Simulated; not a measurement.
# GaO2: one candidate structure

Aim: relax GaO2 from this start, quartz type (P3_121, No. 152), and see where it ends.

Method: DFT PBE, scalar-relativistic, plane waves, PAW.

2 further runs of the same task are left out: 2 set aside as unsound or not needed.

### Step 1. Starting point

It takes space group P3_121 (No. 152, trigonal). Conventional cell: a = 5.043 Å, b = 5.043 Å, c = 5.548 Å, α = 90.00°, β = 90.00°, γ = 120.00°. Ga (site symmetry 2) has 4 O at 1.65 Å as nearest neighbours. Around O (site symmetry 1) lie 2 Ga at 1.65 Å.

Coordinates:

```cif
data_structure
_symmetry_space_group_name_H-M 'P3_121'
_symmetry_Int_Tables_number 152
_cell_length_a 5.0426
_cell_length_b 5.0426
_cell_length_c 5.5476
_cell_angle_alpha 90.000
_cell_angle_beta 90.000
_cell_angle_gamma 120.000
_cell_volume 122.16
loop_
_atom_site_label
_atom_site_type_symbol
_atom_site_symmetry_multiplicity
_atom_site_Wyckoff_symbol
_atom_site_fract_x
_atom_site_fract_y
_atom_site_fract_z
_atom_site_occupancy
Ga1 Ga 3 a 0.46500 0.00000 0.33333 1
O1 O 6 c 0.41500 0.27200 0.21300 1
```

This is candidate A: quartz type (P3_121, No. 152).

### Step 2. Probe: one point at the start (candidate A)

Input file input.yaml:

```yaml
crystal:
  lattice:
    - [5.0425932629, 0.0, 0.0]
    - [-2.5212966315, 4.3670138666, 0.0]
    - [0.0, 0.0, 5.5475724268]
  atoms:
    - { symbol: Ga, position: [0.465, 0.0, 0.3333333333] }
    - { symbol: Ga, position: [0.0, 0.465, 0.6666666667] }
    - { symbol: Ga, position: [0.535, 0.535, 0.0] }
    - { symbol: O, position: [0.415, 0.272, 0.213] }
    - { symbol: O, position: [0.728, 0.143, 0.5463333333] }
    - { symbol: O, position: [0.857, 0.585, 0.8796666667] }
    - { symbol: O, position: [0.272, 0.415, 0.787] }
    - { symbol: O, position: [0.143, 0.728, 0.4536666667] }
    - { symbol: O, position: [0.585, 0.857, 0.1203333333] }
basis:
  ecutwfc: 420
kpoints:
  mp_grid: { grid: [6, 6, 4] }
hamiltonian:
  xc: pbe
scf:
  occupations: { method: gaussian, width: 0.1 }
  lower_state_search: "off"
output:
  forces: true
  stress: true
  eigenvalues: true
```

On the command line:

```sh
> dft run input.yaml --threads 1 --pin off --max-ram 2560MiB --backend cpu --events-out ev --progress --plain --runs-dir out
```

Standard output, cut to the lines that bear on the results:

```text
Warning: RAYON_NUM_THREADS=1 ignored (pool sized by the plan → 1); use --threads N
[...]
Pseudopotentials: kind: paw
Pseudopotential: Ga, paw, valence charge 13, recommended cutoff 420 eV (normal), Ga.paw
Pseudopotential: O, paw, valence charge 6, recommended cutoff 420 eV (normal), O.paw
Functional definition: PBE
[...]
Crystal: 9 atoms, lattice volume = 122.164 Å³
Basis set: ecut = 420 eV, 2425 PW (Γ), exchange–correlation on 72×72×80 points (8 copies of the dense FFT grid, shifted against one another)
Bands: 47, of which v1, the nominal top of the filled ones, is band 38 counted from 1 (37 counted from 0)
Symmetry: 6 space group operations
Space group: P3121 (ITA 152), of the structure as read, at distance tolerance 5.0e-5 Å
[...]
Entropy (-TS):   -0.106483 eV (-11.831 meV/atom)
Fermi energy:    2.835472 eV
[...]
--- Forces (eV/Å), atoms counted from 1 ---
  atom   1  Ga    -0.66043616    -0.00000000    -0.00000000
  atom   2  Ga     0.33021808    -0.57195449     0.00000000
  atom   3  Ga     0.33021808     0.57195449     0.00000000
  atom   4  O     -2.91359669    -0.10741068     2.11051110
  atom   5  O      1.54981872    -2.46954341     2.11051110
  atom   6  O      1.36377797     2.57695409     2.11051110
  atom   7  O      1.36377797    -2.57695409    -2.11051110
  atom   8  O     -2.91359669     0.10741068    -2.11051110
[...]
--- Stress (GPa, compression-positive) ---
       50.933547      -0.000000       0.000000
       -0.000000      50.933547      -0.000000
        0.000000      -0.000000      53.416560
  P = ⅓ Tr σ = 51.7612 GPa (517.612 kbar)
--- Band table (eV; the first three rows and the last of 24) ---
[...]
```

Wall time 15 s (1 thread of Arm Neoverse V1, shared host); peak memory 0.37 GiB.

The probe gives pressure 51.8 GPa, largest force 3.60 eV/Å, gap on this mesh none (metal). Stress or forces are large, so a loose relaxation on a coarse mesh comes first.

[end of part 1 of 3]
